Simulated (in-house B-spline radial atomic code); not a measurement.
# Pm¹⁴⁺: excited configurations

Wanted: excitation energies of Pm¹⁴⁺ as differences of total energies (ΔSCF).

Method: non-relativistic Hartree-Fock, average of configuration, point nucleus, basis-set limit. Code: in-house B-spline radial atomic code version 1.

### 1 What is computed

* element: promethium (Z = 61)
* charge: +14
* electrons: 47
* configuration: [Kr] 4d10 5s1
* Hamiltonian: non-relativistic
* nucleus: point

The outer shells:

[Kr] 4d10 5s1
```
[Kr] core
4d [↑↓][↑↓][↑↓][↑↓][↑↓]
5s [↑ ]
```

The boxes draw the filling by Hund's rule, which heavy ions in jj coupling don't follow; these runs average over all states of the configuration.

The run's settings:

```ini
Z = 61
electrons = 47.0
configuration = [Kr] 4d10 5s1
hamiltonian = nr
method = hf
spin_polarised = False
```

This reference run was done before. Its total energy is -9598.212091 hartree, and its levels are (the highest eight at most):

```
orbital  occupation  energy (eV)  <r> (bohr)
     2p           6     -6805.38     0.09025
     3s           2     -1832.51      0.2745
     3p           6     -1670.28      0.2647
     3d          10     -1372.32      0.2361
     4s           2      -597.46      0.6083
     4p           6      -531.54      0.6208
     4d          10      -413.46      0.6457
     5s           1      -258.51       1.219
```

### 2 [Ar] 3d10 4s2 4p5 4d9 5s1 6s1 7d1

The run's settings:

```ini
Z = 61
electrons = 47.0
configuration = [Ar] 3d10 4s2 4p5 4d9 5s1 6s1 7d1
hamiltonian = nr
method = hf
spin_polarised = False
```

The program writes no log. Results of the run, from its result record (rounded, main fields):

```text
{
  "status": "converged",
  "iterations": 13,
  "energy [hartree]": {"total": -9571.90871336, "kinetic": 9571.90871771, "nuclear": -22118.3395633, "coulomb": 3177.27752557, "exact_exchange": -202.755393316},
  "orbitals [hartree, bohr; first row names the columns]": [
    ["name", "occ", "eps", "<r>"],
    ["1s", 2.0, -1593.6346, 0.024878],
    ["2s", 2.0, -265.68838, 0.10611],
    ["2p", 6.0, -252.25465, 0.090234],
    ["3s", 2.0, -69.330097, 0.27416],
    ["3p", 6.0, -63.363421, 0.26464],
    ["3d", 10.0, -52.447299, 0.23604],
    ["4s", 2.0, -23.407176, 0.60098],
    ["4p", 5.0, -21.051749, 0.6111],
    ["4d", 9.0, -16.697189, 0.63048],
    ["5s", 1.0, -9.7299404, 1.0777],
    ["6s", 1.0, -6.605151, 2.0462],
    ["7d", 1.0, -3.2161901, 3.3402]
  ],
  "sum_r [bohr^k]": {"-1": 362.5957, "1": 21.69576, "2": 26.62044},
  "energy_minus_base [hartree]": 26.3033774
}
```

Run time: 0.24 s. Hardware: 1 thread, shared host.

energy_minus_base is the energy less that of the reference run.

Radial density 4πr²n(r) and radial functions P(r) = rR(r):

```
r (bohr)      4πr²n       5s       6s       7d
 0.00244      8.966   0.0946   0.0167   0.0000
 0.00381      18.50   0.1352   0.0239   0.0001
 0.00595      34.80   0.1829   0.0324   0.0002
 0.00930      56.75   0.2252   0.0399   0.0008
  0.0145      74.70   0.2309   0.0408   0.0027
  0.0227      75.31   0.1480   0.0261   0.0089
  0.0355      69.41  -0.0639  -0.0115   0.0266
  0.0554      90.42  -0.3254  -0.0577   0.0689
  0.0865      102.3  -0.3341  -0.0581   0.1441
   0.135      80.27   0.1642   0.0317   0.2102
   0.211      90.56   0.5581   0.0952   0.1296
   0.330      44.85  -0.1906  -0.0516  -0.1642
   0.515      36.45  -0.7713  -0.1013  -0.2660
   0.805      18.40   0.6192   0.2046   0.2284
    1.26      2.215   1.0882  -0.2747   0.2133
    1.96      1.212  -0.0661  -0.9776  -0.4992
    3.07     0.3915  -0.1076  -0.2890   0.5444
    4.79     0.1392  -0.0030  -0.0074   0.3731
    7.48  9.092e-05   0.0000   0.0000   0.0095
    11.7  2.405e-10   0.0000   0.0000   0.0000
```

Clear maxima of the radial density (full grid of the record): 0.018, 0.069, 0.21, 0.52, 2.0, 3.8 bohr.

X-ray form factor of the spherical density:

```
sinθ/λ (1/Å)  f (electrons)
           0         47.000
         0.1         45.360
         0.2         42.469
         0.3         39.359
         0.4         35.878
         0.6         29.102
         0.8         23.508
           1         19.692
         1.4         15.120
         1.8         11.872
         2.5          7.505
           4          4.300
           6          2.468
```

### 3 [Ar] 3d9 4s2 4p6 4d10 6p1 7d1

The run's settings:

```ini
Z = 61
electrons = 47.0
configuration = [Ar] 3d9 4s2 4p6 4d10 6p1 7d1
hamiltonian = nr
method = hf
spin_polarised = False
```

Result record:

```text
{
  "status": "converged",
  "iterations": 9,
  "energy [hartree]": {"total": -9546.85541482, "kinetic": 9546.85538017, "nuclear": -22046.7918992, "coulomb": 3155.1667871, "exact_exchange": -202.085682907},
  "orbitals [hartree, bohr; first row names the columns]": [
    ["name", "occ", "eps", "<r>"],
    ["1s", 2.0, -1594.8231, 0.024879],
    ["2s", 2.0, -266.8866, 0.10606],
    ["2p", 6.0, -253.47668, 0.090181],
    ["3s", 2.0, -69.807268, 0.27304],
    ["3p", 6.0, -63.871919, 0.26296],
    ["3d", 9.0, -53.199289, 0.23587],
    ["4s", 2.0, -23.417887, 0.59878],
    ["4p", 6.0, -20.995918, 0.60871],
    ["4d", 10.0, -16.633126, 0.62557],
    ["6p", 1.0, -5.5001022, 2.0459],
    ["7d", 1.0, -3.2124759, 3.3436]
  ],
  "sum_r [bohr^k]": {"-1": 361.4228, "1": 21.54462, "2": 26.27732},
  "energy_minus_base [hartree]": 51.356676
}
```

It took 0.13 s on 1 thread, shared host.

### 4 All configurations in order

| net move | configuration | energy above the reference (eV) | largest <r> (bohr) |
| --- | --- | --- | --- |
| 4d, 4p → 6s, 7d | [Ar] 3d10 4s2 4p5 4d9 5s1 6s1 7d1 | 715.75 | 3.34 |
| 3d, 5s → 6p, 7d | [Ar] 3d9 4s2 4p6 4d10 6p1 7d1 | 1397.49 | 3.34 |

**Reading.** The lowest of them is 4d, 4p → 6s, 7d at 715.75 eV and the highest 3d, 5s → 6p, 7d at 1397.49 eV. 2 of them lie more than 2 % above the ionisation threshold that Koopmans' theorem gives (258.51 eV), where such states can decay by emitting an electron. Two partly filled shells share a symmetry and can mix in the average, which may lower the energy, for: 4d, 4p → 6s, 7d; 3d, 5s → 6p, 7d. These are averages over configurations, without correlation, not spectroscopic levels.
